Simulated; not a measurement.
# BaNb: from a guess to a relaxed structure, part 2 of 4

Where does this trial cell of BaNb go when cell and atoms are let free?

DFT PBE, scalar-relativistic, plane waves, PAW.

## (3) A loose first relaxation

Input file input.yaml:

```yaml
crystal:
  lattice:
    - [0.0, 2.79277349, 2.79277349]
    - [2.79277349, 0.0, 2.79277349]
    - [2.79277349, 2.79277349, 0.0]
  atoms:
    - { symbol: Ba, position: [0.5, 0.5, 0.5] }
    - { symbol: Nb, position: [0.0, 0.0, 0.0] }
basis:
  ecutwfc: 420
kpoints:
  mp_grid: { grid: [6, 6, 6] }
hamiltonian:
  xc: pbe
scf:
  occupations: { method: gaussian, width: 0.1 }
  lower_state_search: "off"
output:
  forces: true
  stress: true
  eigenvalues: true
relax:
  adjacent_minimum: "off"
  f_tol: 0.04
  max_steps: 70
  cell: { stress_tol: 0.4 }
```

On the command line:

```console
$ dft run input.yaml --threads 1 --pin off --max-ram 2560MiB --backend cpu --events-out ev --progress --plain --runs-dir out
```

Log:

```text
Warning: RAYON_NUM_THREADS=1 ignored (pool sized by the plan → 1); use --threads N
Engine: dft, x86_64-unknown-linux-gnu
Pseudopotentials: kind: paw
Pseudopotential: Ba, paw, valence charge 10, recommended cutoff 420 eV (normal), Ba.paw
Pseudopotential: Nb, paw, valence charge 13, recommended cutoff 420 eV (normal), Nb.paw
Functional definition: PBE
  parameter kappa = 0.804
  parameter beta = 0.06672455060314922
  exchange = pbe_x(kappa = kappa, mu = beta*pi^2/3)
  correlation = pbe_c(beta = beta)
Crystal: 2 atoms, lattice volume = 43.565 Å³
Basis set: ecut = 420 eV, 869 PW (Γ), exchange–correlation on 54×54×54 points (8 copies of the dense FFT grid, shifted against one another)
Bands: 16, of which v1, the nominal top of the filled ones, is band 12 counted from 1 (11 counted from 0)
Symmetry: 48 space group operations
Space group: Fm-3m (ITA 225), of the structure as read, at distance tolerance 3.5e-5 Å
k-points: 16 of 216
Non-local potential: Ba, projectors of the file, l = 0: 3, l = 1: 2, l = 2: 2, l = 3: 2
Non-local potential: Nb, projectors of the file, l = 0: 3, l = 1: 2, l = 2: 2, l = 3: 1
PAW form: soft (Blöchl's): semilocal exchange-correlation on the pseudo side does not see the compensation charge
PAW one-centre angular grid: Ba, 194 points (default); XC on 64 Gauss nodes
PAW one-centre angular grid: Nb, 590 points (default); XC on 64 Gauss nodes
Initial density: superposition of atomic densities (neutral atoms: chi_scale 0, normalization atom), corrected by the library's trained network
Initial wavefunctions: pseudopotential atomic-orbital guess
Functional: x = pbe(κ = 0.804, μ = 0.2195149727645171), c = pbe(β = 0.06672455060314922)
SCF iter   1: F=—  HF=-10496.479604 eV  |F-HF|=—  |Δ(HF+E_count)|=         —  Δρ=1.23e-2  dr2=1.31e-1  ethr=1.77e-3  ⟨swp⟩=6.4  Hψ=1534  notcnv=0
preconditioner: auto → Kerker (q_TF=auto, 2.453 Å⁻¹)  [metal: Δε(μ)=0.083 eV  Ē_g=8.900 eV  σ=0.100 eV  W_gap=0.39  n_scr=14 (ndim 8)  ℏωp=20.3 eV  f_vac=0.000  D(μ)=2.30/eV (n_scr^D=14)]
SCF iter   2: F=—  HF=-10496.455899 eV  |F-HF|=—  |Δ(HF+E_count)|=   2.37e-2  Δρ=3.80e-3  dr2=8.13e-3  ethr=5.71e-4  ⟨swp⟩=2.0  Hψ=458  notcnv=0  defer=3
preconditioner: auto → none  [insulator: Δε(μ)=0.119 eV  Ē_g=8.842 eV  σ=0.100 eV  W_gap=0.57  n_scr=14 (ndim 8)  ℏωp=20.3 eV  f_vac=0.000  D(μ)=2.50/eV (n_scr^D=26)  ε∞_Penn≈6.3]
SCF iter   3: F=—  HF=-10496.455860 eV  |F-HF|=—  |Δ(HF+E_count)|=   3.88e-5  Δρ=1.32e-3  dr2=6.16e-4  ethr=3.54e-5  ⟨swp⟩=2.1  Hψ=381  notcnv=0  defer=3
SCF iter   4: F=—  HF=-10496.456081 eV  |F-HF|=—  |Δ(HF+E_count)|=   2.20e-4  Δρ=1.22e-4  dr2=4.32e-6  ethr=2.68e-6  ⟨swp⟩=1.9  Hψ=394  notcnv=0  defer=3
SCF iter   5: F=—  HF=-10496.456078 eV  |F-HF|=—  |Δ(HF+E_count)|=   3.06e-6  Δρ=1.57e-5  dr2=9.02e-8  ethr=1.88e-8  ⟨swp⟩=2.1  Hψ=421  notcnv=0  defer=3
SCF iter   6: F=-10496.456077 eV  HF=-10496.456077 eV  |F-HF|=8.59e-10  |Δ(HF+E_count)|=   1.65e-8  Δρ=4.05e-6  dr2=2.20e-9  ethr=3.92e-10  ⟨swp⟩=5.1  Hψ=1248  notcnv=0
SCF 1 converged in 6 iterations: F = -10496.456077 eV  dr2 = 2.20e-9
relax step   1: F+E_penalty+E_count = -10496.45607749 eV  Δ(F+E_penalty+E_count) = +0.000e0 eV  max|allowed force component| = 8.612e-30 eV/Å  Δτ_max = 0.0000 Å  P = +22.564 GPa  Ω = 43.565 Å³  (6 SCF iters, dr2 threshold 1.00e-7 eV, accepted)
Crystal: 2 atoms, lattice volume = 50.252 Å³
Basis set: ecut = 420 eV, 941 PW (Γ), exchange–correlation on 54×54×54 points (8 copies of the dense FFT grid, shifted against one another)
Initial density: handed on by an earlier stage of this run
Initial wavefunctions: those handed on with the density
iter 1 solved again at ethr=2.38e-4 eV; its pass at ethr=3.10e-3 eV (dr2=5.47e-2 eV) is discarded
SCF iter   1: F=—  HF=-10497.139333 eV  |F-HF|=—  |Δ(HF+E_count)|=         —  Δρ=9.28e-3  dr2=5.55e-2  ethr=2.38e-4  ⟨swp⟩=1.9  Hψ=1992  notcnv=0
preconditioner: auto → Kerker (q_TF=auto, 2.395 Å⁻¹)  [metal: Δε(μ)=0.071 eV  Ē_g=8.319 eV  σ=0.100 eV  W_gap=0.35  n_scr=14 (ndim 8)  ℏωp=18.9 eV  f_vac=0.000  D(μ)=4.83/eV (n_scr^D=58)]
SCF iter   2: F=—  HF=-10497.128395 eV  |F-HF|=—  |Δ(HF+E_count)|=   1.09e-2  Δρ=5.43e-3  dr2=1.78e-2  ethr=2.38e-4  ⟨swp⟩=2.7  Hψ=386  notcnv=0
SCF iter   3: F=—  HF=-10497.122557 eV  |F-HF|=—  |Δ(HF+E_count)|=   5.84e-3  Δρ=9.23e-4  dr2=5.64e-4  ethr=7.72e-5  ⟨swp⟩=2.2  Hψ=445  notcnv=0
SCF iter   4: F=—  HF=-10497.122415 eV  |F-HF|=—  |Δ(HF+E_count)|=   1.43e-4  Δρ=2.96e-4  dr2=2.49e-5  ethr=2.45e-6  ⟨swp⟩=2.0  Hψ=438  notcnv=0
SCF iter   5: F=—  HF=-10497.122426 eV  |F-HF|=—  |Δ(HF+E_count)|=   1.11e-5  Δρ=5.15e-5  dr2=7.34e-7  ethr=1.08e-7  ⟨swp⟩=2.2  Hψ=423  notcnv=0
SCF iter   6: F=-10497.122426 eV  HF=-10497.122426 eV  |F-HF|=4.22e-9  |Δ(HF+E_count)|=   5.44e-7  Δρ=6.59e-6  dr2=2.15e-8  ethr=8.70e-10  ⟨swp⟩=8.0  Hψ=1672  notcnv=0
SCF 2 converged in 6 iterations: F = -10497.122426 eV  dr2 = 2.15e-8
relax step   2: F+E_penalty+E_count = -10497.12242634 eV  Δ(F+E_penalty+E_count) = -6.663e-1 eV  max|allowed force component| = 5.588e-30 eV/Å  Δτ_max = 0.0000 Å  P = +10.359 GPa  Ω = 50.252 Å³  energy of the carried Pulay correction = -5.636e-4 eV  (6 SCF iters, dr2 threshold 2.00e-7 eV, accepted)
Crystal: 2 atoms, lattice volume = 57.744 Å³
Basis set: ecut = 420 eV, 1139 PW (Γ), exchange–correlation on 54×54×54 points (8 copies of the dense FFT grid, shifted against one another)
iter 1 solved again at ethr=2.07e-4 eV; its pass at ethr=3.10e-3 eV (dr2=4.76e-2 eV) is discarded
SCF iter   1: F=—  HF=-10497.435153 eV  |F-HF|=—  |Δ(HF+E_count)|=         —  Δρ=8.62e-3  dr2=4.85e-2  ethr=2.07e-4  ⟨swp⟩=2.2  Hψ=2086  notcnv=0
preconditioner: auto → Kerker (q_TF=auto, 2.340 Å⁻¹)  [metal: Δε(μ)=0.012 eV  Ē_g=7.880 eV  σ=0.100 eV  W_gap=0.07  n_scr=14 (ndim 8)  ℏωp=17.6 eV  f_vac=0.000  D(μ)=7.18/eV (n_scr^D=112)]
SCF iter   2: F=—  HF=-10497.425513 eV  |F-HF|=—  |Δ(HF+E_count)|=   9.64e-3  Δρ=4.78e-3  dr2=1.53e-2  ethr=2.07e-4  ⟨swp⟩=1.9  Hψ=367  notcnv=0
SCF iter   3: F=—  HF=-10497.421276 eV  |F-HF|=—  |Δ(HF+E_count)|=   4.24e-3  Δρ=1.06e-3  dr2=1.00e-3  ethr=6.65e-5  ⟨swp⟩=2.2  Hψ=434  notcnv=0
SCF iter   4: F=—  HF=-10497.421012 eV  |F-HF|=—  |Δ(HF+E_count)|=   2.64e-4  Δρ=3.49e-4  dr2=4.46e-5  ethr=4.35e-6  ⟨swp⟩=2.1  Hψ=432  notcnv=0
SCF iter   5: F=—  HF=-10497.421025 eV  |F-HF|=—  |Δ(HF+E_count)|=   1.34e-5  Δρ=7.15e-5  dr2=3.98e-6  ethr=1.94e-7  ⟨swp⟩=2.7  Hψ=444  notcnv=0
SCF iter   6: F=—  HF=-10497.421025 eV  |F-HF|=—  |Δ(HF+E_count)|=   1.76e-7  Δρ=2.22e-5  dr2=3.54e-7  ethr=1.73e-8  ⟨swp⟩=2.3  Hψ=433  notcnv=0
SCF iter   7: F=-10497.421025 eV  HF=-10497.421025 eV  |F-HF|=3.51e-9  |Δ(HF+E_count)|=   4.72e-8  Δρ=4.14e-6  dr2=8.95e-9  ethr=8.70e-10  ⟨swp⟩=7.4  Hψ=1608  notcnv=0
SCF 3 converged in 7 iterations: F = -10497.421025 eV  dr2 = 8.95e-9
relax step   3: F+E_penalty+E_count = -10497.42102520 eV  Δ(F+E_penalty+E_count) = -2.986e-1 eV  max|allowed force component| = 4.988e-30 eV/Å  Δτ_max = 0.0000 Å  P = +3.331 GPa  Ω = 57.744 Å³  energy of the carried Pulay correction = -1.108e-3 eV  (7 SCF iters, dr2 threshold 2.00e-7 eV, accepted)
Crystal: 2 atoms, lattice volume = 62.124 Å³
Basis set: ecut = 420 eV, 1243 PW (Γ), exchange–correlation on 54×54×54 points (8 copies of the dense FFT grid, shifted against one another)
iter 1 solved again at ethr=8.16e-5 eV; its pass at ethr=3.10e-3 eV (dr2=1.88e-2 eV) is discarded
SCF iter   1: F=—  HF=-10497.481855 eV  |F-HF|=—  |Δ(HF+E_count)|=         —  Δρ=4.79e-3  dr2=1.92e-2  ethr=8.16e-5  ⟨swp⟩=2.4  Hψ=2044  notcnv=0
preconditioner: auto → Kerker (q_TF=auto, 2.312 Å⁻¹)  [metal: Δε(μ)=0.012 eV  Ē_g=7.704 eV  σ=0.100 eV  W_gap=0.07  n_scr=14 (ndim 8)  ℏωp=17.0 eV  f_vac=0.000  D(μ)=7.28/eV (n_scr^D=112)]
SCF iter   2: F=—  HF=-10497.478301 eV  |F-HF|=—  |Δ(HF+E_count)|=   3.55e-3  Δρ=2.36e-3  dr2=3.52e-3  ethr=8.16e-5  ⟨swp⟩=2.0  Hψ=319  notcnv=0
SCF iter   3: F=—  HF=-10497.477672 eV  |F-HF|=—  |Δ(HF+E_count)|=   6.29e-4  Δρ=7.63e-4  dr2=4.13e-4  ethr=1.53e-5  ⟨swp⟩=2.6  Hψ=428  notcnv=0
SCF iter   4: F=—  HF=-10497.477572 eV  |F-HF|=—  |Δ(HF+E_count)|=   1.00e-4  Δρ=1.68e-4  dr2=2.66e-5  ethr=1.80e-6  ⟨swp⟩=2.2  Hψ=422  notcnv=0
SCF iter   5: F=—  HF=-10497.477575 eV  |F-HF|=—  |Δ(HF+E_count)|=   2.96e-6  Δρ=5.41e-5  dr2=1.30e-6  ethr=1.15e-7  ⟨swp⟩=2.5  Hψ=428  notcnv=0
SCF iter   6: F=-10497.477575 eV  HF=-10497.477575 eV  |F-HF|=8.09e-9  |Δ(HF+E_count)|=   2.51e-7  Δρ=9.57e-6  dr2=6.56e-8  ethr=8.70e-10  ⟨swp⟩=8.6  Hψ=1665  notcnv=0
SCF 4 converged in 6 iterations: F = -10497.477575 eV  dr2 = 6.56e-8
relax step   4: F+E_penalty+E_count = -10497.47757516 eV  Δ(F+E_penalty+E_count) = -5.655e-2 eV  max|allowed force component| = 4.733e-30 eV/Å  Δτ_max = 0.0000 Å  P = +0.949 GPa  Ω = 62.124 Å³  energy of the carried Pulay correction = -1.390e-3 eV  (6 SCF iters, dr2 threshold 2.00e-7 eV, accepted)
Crystal: 2 atoms, lattice volume = 64.057 Å³
iter 1 solved again at ethr=1.57e-5 eV; its pass at ethr=3.10e-3 eV (dr2=3.61e-3 eV) is discarded
SCF iter   1: F=—  HF=-10497.484421 eV  |F-HF|=—  |Δ(HF+E_count)|=         —  Δρ=1.96e-3  dr2=3.84e-3  ethr=1.57e-5  ⟨swp⟩=2.8  Hψ=1983  notcnv=0
preconditioner: auto → Kerker (q_TF=auto, 2.300 Å⁻¹)  [metal: Δε(μ)=0.030 eV  Ē_g=7.701 eV  σ=0.100 eV  W_gap=0.17  n_scr=14 (ndim 8)  ℏωp=16.7 eV  f_vac=0.000  D(μ)=7.18/eV (n_scr^D=112)]
SCF iter   2: F=—  HF=-10497.483715 eV  |F-HF|=—  |Δ(HF+E_count)|=   7.06e-4  Δρ=8.87e-4  dr2=5.00e-4  ethr=1.57e-5  ⟨swp⟩=2.0  Hψ=326  notcnv=0
SCF iter   3: F=—  HF=-10497.483645 eV  |F-HF|=—  |Δ(HF+E_count)|=   7.08e-5  Δρ=3.52e-4  dr2=8.37e-5  ethr=2.17e-6  ⟨swp⟩=2.4  Hψ=397  notcnv=0
SCF iter   4: F=—  HF=-10497.483623 eV  |F-HF|=—  |Δ(HF+E_count)|=   2.17e-5  Δρ=6.53e-5  dr2=4.11e-6  ethr=3.64e-7  ⟨swp⟩=2.1  Hψ=420  notcnv=0
SCF iter   5: F=-10497.483623 eV  HF=-10497.483623 eV  |F-HF|=3.64e-8  |Δ(HF+E_count)|=   4.14e-8  Δρ=1.96e-5  dr2=1.94e-7  ethr=8.70e-10  ⟨swp⟩=7.4  Hψ=1911  notcnv=0
SCF 5 converged in 5 iterations: F = -10497.483623 eV  dr2 = 1.94e-7
relax step   5: F+E_penalty+E_count = -10497.48362293 eV  Δ(F+E_penalty+E_count) = -6.048e-3 eV  max|allowed force component| = 2.321e-29 eV/Å  Δτ_max = 0.0000 Å  P = +0.090 GPa  Ω = 64.057 Å³  energy of the carried Pulay correction = -1.508e-3 eV  (5 SCF iters, dr2 threshold 2.00e-7 eV, accepted)
Basis set: ecut = 420 eV, 1243 PW (Γ), exchange–correlation on 64×64×64 points (8 copies of the dense FFT grid, shifted against one another)
Initial wavefunctions: pseudopotential atomic-orbital guess (no wavefunctions were taken with the density)
iter 1 solved again at ethr=1.76e-7 eV; its pass at ethr=3.10e-3 eV (dr2=4.06e-5 eV) is discarded
SCF iter   1: F=—  HF=-10497.494295 eV  |F-HF|=—  |Δ(HF+E_count)|=         —  Δρ=5.93e-4  dr2=3.93e-5  ethr=1.76e-7  ⟨swp⟩=3.0  Hψ=2253  notcnv=0
preconditioner: auto → Kerker (q_TF=auto, 2.300 Å⁻¹)  [metal: Δε(μ)=0.029 eV  Ē_g=7.702 eV  σ=0.100 eV  W_gap=0.16  n_scr=14 (ndim 8)  ℏωp=16.7 eV  f_vac=0.000  D(μ)=7.13/eV (n_scr^D=112)]
SCF iter   2: F=—  HF=-10497.494354 eV  |F-HF|=—  |Δ(HF+E_count)|=   5.89e-5  Δρ=3.09e-4  dr2=9.47e-6  ethr=1.71e-7  ⟨swp⟩=2.0  Hψ=448  notcnv=0
SCF iter   3: F=—  HF=-10497.494377 eV  |F-HF|=—  |Δ(HF+E_count)|=   2.35e-5  Δρ=3.86e-5  dr2=6.40e-7  ethr=4.12e-8  ⟨swp⟩=2.1  Hψ=439  notcnv=0
SCF iter   4: F=—  HF=-10497.494378 eV  |F-HF|=—  |Δ(HF+E_count)|=   7.51e-7  Δρ=9.42e-6  dr2=3.38e-8  ethr=2.78e-9  ⟨swp⟩=2.4  Hψ=451  notcnv=0
SCF iter   5: F=—  HF=-10497.494378 eV  |F-HF|=—  |Δ(HF+E_count)|=   3.05e-8  Δρ=1.34e-6  dr2=2.02e-9  ethr=1.47e-10  ⟨swp⟩=2.9  Hψ=436  notcnv=0
SCF iter   6: F=-10497.494378 eV  HF=-10497.494378 eV  |F-HF|=0.00e0  |Δ(HF+E_count)|=  1.09e-11  Δρ=3.52e-7  dr2=8.80e-11  ethr=5.57e-12  ⟨swp⟩=5.3  Hψ=953  notcnv=0
SCF 6 converged in 6 iterations: F = -10497.494378 eV  dr2 = 8.80e-11
relax step   6: F+E_penalty+E_count = -10497.49437788 eV  Δ(F+E_penalty+E_count) = -1.075e-2 eV  max|allowed force component| = 4.115e-29 eV/Å  Δτ_max = 0.0000 Å  P = +0.409 GPa  Ω = 64.057 Å³  stress off target by 4.09e-1 GPa  SCF on the basis re-selected at this cell (its energy is not comparable with the rows above)  (6 SCF iters)
basis re-selected at this cell: Δ(F+E_penalty+E_count) = -1.075e-2 eV, ΔP = +0.320 GPa vs the last step (what re-selecting the basis moved, of the pressure what is left beyond the Pulay correction that the steps carried, after the strain that the cell walked since its last selection, with what the two solves' SCF thresholds leave and, on support functions, any second-order correction that the steps lacked; it is no measure of the basis error at this ecutwfc). The dense FFT grid was sized anew with the basis: this SCF ran on 32×32×32 points, the steps before it on 27×27×27, so part of this shift can come from that change (see relax.cell in the input reference). This SCF's stress stands 4.09e-1 GPa from its target on what of the cell is left free (relax.cell.stress_tol is 4.00e-1 GPa) and its largest allowed force component is 4.12e-29 eV/Å (relax.f_tol is 4.00e-2 eV/Å): not within both, so this SCF does not close the relaxation
Crystal: 2 atoms, lattice volume = 65.014 Å³
iter 1 solved again at ethr=3.42e-6 eV; its pass at ethr=3.10e-3 eV (dr2=7.87e-4 eV) is discarded
SCF iter   1: F=—  HF=-10497.495950 eV  |F-HF|=—  |Δ(HF+E_count)|=         —  Δρ=9.50e-4  dr2=9.81e-4  ethr=3.42e-6  ⟨swp⟩=2.1  Hψ=1611  notcnv=0
preconditioner: auto → Kerker (q_TF=auto, 2.294 Å⁻¹)  [metal: Δε(μ)=0.040 eV  Ē_g=7.671 eV  σ=0.100 eV  W_gap=0.22  n_scr=14 (ndim 8)  ℏωp=16.6 eV  f_vac=0.000  D(μ)=7.16/eV (n_scr^D=112)]
SCF iter   2: F=—  HF=-10497.495772 eV  |F-HF|=—  |Δ(HF+E_count)|=   1.78e-4  Δρ=4.08e-4  dr2=1.00e-4  ethr=3.42e-6  ⟨swp⟩=2.0  Hψ=312  notcnv=0
SCF iter   3: F=—  HF=-10497.495754 eV  |F-HF|=—  |Δ(HF+E_count)|=   1.74e-5  Δρ=1.82e-4  dr2=2.32e-5  ethr=4.35e-7  ⟨swp⟩=1.8  Hψ=314  notcnv=0
SCF iter   4: F=—  HF=-10497.495749 eV  |F-HF|=—  |Δ(HF+E_count)|=   4.96e-6  Δρ=2.72e-5  dr2=4.35e-7  ethr=1.01e-7  ⟨swp⟩=2.1  Hψ=363  notcnv=0
SCF iter   5: F=-10497.495749 eV  HF=-10497.495749 eV  |F-HF|=4.37e-9  |Δ(HF+E_count)|=   1.07e-7  Δρ=5.54e-6  dr2=2.05e-8  ethr=8.70e-10  ⟨swp⟩=6.8  Hψ=1362  notcnv=0
SCF 7 converged in 5 iterations: F = -10497.495749 eV  dr2 = 2.05e-8
relax step   7: F+E_penalty+E_count = -10497.49574929 eV  Δ(F+E_penalty+E_count) = -1.371e-3 eV  max|allowed force component| = 5.193e-30 eV/Å  Δτ_max = 0.0000 Å  P = +0.069 GPa  Ω = 65.014 Å³  energy of the carried Pulay correction = -4.444e-5 eV  (5 SCF iters, dr2 threshold 2.00e-7 eV, accepted)
iter 1 solved again at ethr=4.21e-9 eV; its pass at ethr=3.10e-3 eV (dr2=9.69e-7 eV) is discarded
SCF iter   1: F=—  HF=-10497.495794 eV  |F-HF|=—  |Δ(HF+E_count)|=         —  Δρ=2.50e-5  dr2=3.84e-8  ethr=4.21e-9  ⟨swp⟩=4.0  Hψ=2446  notcnv=0
preconditioner: auto → Kerker (q_TF=auto, 2.294 Å⁻¹)  [metal: Δε(μ)=0.040 eV  Ē_g=7.673 eV  σ=0.100 eV  W_gap=0.22  n_scr=14 (ndim 8)  ℏωp=16.6 eV  f_vac=0.000  D(μ)=7.13/eV (n_scr^D=112)]
SCF iter   2: F=—  HF=-10497.495795 eV  |F-HF|=—  |Δ(HF+E_count)|=   9.78e-7  Δρ=1.29e-5  dr2=1.55e-8  ethr=1.67e-10  ⟨swp⟩=1.8  Hψ=282  notcnv=0
SCF iter   3: F=-10497.495796 eV  HF=-10497.495796 eV  |F-HF|=1.66e-9  |Δ(HF+E_count)|=   5.54e-7  Δρ=1.42e-6  dr2=1.21e-9  ethr=5.57e-12  ⟨swp⟩=5.0  Hψ=1370  notcnv=0
SCF 8 converged in 3 iterations: F = -10497.495796 eV  dr2 = 1.21e-9
relax step   8: F+E_penalty+E_count = -10497.49579556 eV  Δ(F+E_penalty+E_count) = -4.626e-5 eV  max|allowed force component| = 4.010e-30 eV/Å  Δτ_max = 0.0000 Å  P = +0.068 GPa  Ω = 65.014 Å³  stress off target by 6.83e-2 GPa  SCF on the basis re-selected at this cell (its energy is not comparable with the rows above)  (3 SCF iters)
basis re-selected at this cell: Δ(F+E_penalty+E_count) = -4.626e-5 eV, ΔP = -0.001 GPa vs the last step (what re-selecting the basis moved, of the pressure what is left beyond the Pulay correction that the steps carried, after the strain that the cell walked since its last selection, with what the two solves' SCF thresholds leave and, on support functions, any second-order correction that the steps lacked; it is no measure of the basis error at this ecutwfc). This SCF's stress stands 6.83e-2 GPa from its target on what of the cell is left free (relax.cell.stress_tol is 4.00e-1 GPa) and its largest allowed force component is 4.01e-30 eV/Å (relax.f_tol is 4.00e-2 eV/Å): within both
SCF converged after 3 iterations
Free energy (F): -10497.495796 eV
Harris-Foulkes:  -10497.495796 eV  (|F-HF|=1.66e-9)
Internal energy: -10497.460149 eV  (E = F + TS)
E sigma→0 (E₀):  -10497.477972 eV
Entropy (-TS):   -0.035647 eV (-17.823 meV/atom)
Fermi energy:    10.294988 eV
--- Per-component energies (eV) ---
  E_band       = -193.540637
  E_kinetic    = 561.979564
  E_local      = -1331.696270  (includes V_loc(G=0)·N_el)
  E_nonlocal   = 182.745582
  E_hartree    = 441.555540
  E_xc         = -340.489351
  E_vxc        = -344.745969  (∫ρ·V_xc dr)
  E_paw        = -8300.805591  (= ΣΔE_a)
  E_vpaw       = -144.934772  (= ΣTr[D̂ρ^β])
  E_aug_tail   = 0.000006  (compensation charges beyond the density's cutoff)
  E_ewald      = -1710.749628
  E_smearing   = -0.035647  (= −TS)
  E_closure    = 0.000000  (closes the sum)
  Σ components = -10497.495796   (vs F -10497.495796, Δ=0.00e0)
--- Forces (eV/Å), atoms counted from 1 ---
  atom   1  Ba     0.00000000    -0.00000000     0.00000000
  atom   2  Nb    -0.00000000     0.00000000     0.00000000
  max |Σ_I F_I| component: 4.60e-30 eV/Å
--- Stress (GPa, compression-positive) ---
        0.068261      -0.000000      -0.000000
        0.000000       0.068261      -0.000000
       -0.000000      -0.000000       0.068261
  P = ⅓ Tr σ = 0.0683 GPa (0.683 kbar)
--- Band table (eV; the first three rows and the last of 16) ---
  k-point 0: bands = ["-44.7007", "-20.8001", "-20.8001", "-20.8001", "-16.6613", "-1.8278", "-1.8278", "-1.8278", "7.1348", "9.2050", "9.2050", "9.2827", "9.2827", "9.2827", "15.4063", "16.0846"]
  k-point 1: bands = ["-44.7005", "-20.8084", "-20.8004", "-20.8004", "-16.6410", "-1.9969", "-1.8745", "-1.8745", "7.6860", "9.3102", "9.5061", "9.5061", "9.5512", "9.5512", "14.5487", "15.2113"]
  k-point 2: bands = ["-44.7002", "-20.8248", "-20.8010", "-20.8010", "-16.6004", "-2.3069", "-1.9650", "-1.9650", "8.9325", "9.5625", "10.1598", "10.1598", "10.3649", "10.3649", "12.8412", "13.4872"]
  k-point 15: bands = ["-44.6999", "-20.8132", "-20.8101", "-20.8088", "-16.5983", "-2.2222", "-2.0929", "-2.0807", "8.7723", "9.5187", "10.1332", "10.2098", "10.6048", "11.2154", "12.9829", "13.6264"]
--- Relaxed structure (6 steps of the walk, 6 accepted, 2 SCFs on fresh bases) ---
  F+E_penalty+E_count = -10497.49579556 eV   max|allowed force component| = 4.010e-30 eV/Å   (the final SCF, on the basis selected at the relaxed cell)
  cell:  # Å, volume = 65.0144 Å³
    - [3.465586934883505e-33, 3.191487462492824, 3.191487462492824]
    - [3.191487462492824, -3.566605188865223e-33, 3.191487462492824]
    - [3.191487462492824, 3.191487462492824, -2.0375333036908396e-33]
  atoms:
    - { symbol: Ba, position: [0.5, 0.5, 0.5] }
    - { symbol: Nb, position: [8.620149250023195e-36, 7.18345770803497e-36, 3.3043905457574893e-35] }
```

Wall time 4.5 s (1 thread of Intel Xeon 6975P-C (Granite Rapids), shared host); peak memory 0.44 GiB.

The steps of the relaxation:

| step | energy from step 1 (eV/cell) | largest force component (eV/Å) | pressure (GPa) | volume (Å³) |
| --- | --- | --- | --- | --- |
| 1 | 0.0000 | 0.0000 | 22.56 | 43.56 |
| 2 | -0.6663 | 0.0000 | 10.36 | 50.25 |
| 3 | -0.9649 | 0.0000 | 3.33 | 57.74 |
| 4 | -1.0215 | 0.0000 | 0.95 | 62.12 |
| 5 | -1.0275 | 0.0000 | 0.09 | 64.06 |
| 6 | -1.0383 | 0.0000 | 0.41 | 64.06 |
| 7 | -1.0397 | 0.0000 | 0.07 | 65.01 |
| 8 | -1.0397 | 0.0000 | 0.07 | 65.01 |

Step 1 is the start. Steps 6, 8 each repeat the geometry before them on a plane-wave basis chosen anew, so the energy can jump there without any move.

Lengths and angles in the start's conventional setting:

|  | before | after | change |
| --- | --- | --- | --- |
| a (Å) | 5.586 | 6.383 | +14.3 % |
| b (Å) | 5.586 | 6.383 | +14.3 % |
| c (Å) | 5.586 | 6.383 | +14.3 % |
| volume (Å³/atom) | 21.78 | 32.51 | +49.2 % |
| shortest distance (Å) | 2.793 | 3.191 | +14.3 % |
| space group (0.01 Å) | Fm-3m | Fm-3m | same |

The run keeps the 48 symmetry operations of the start, so it could not have lowered the symmetry.

(Part 2 of 4 ends here.)
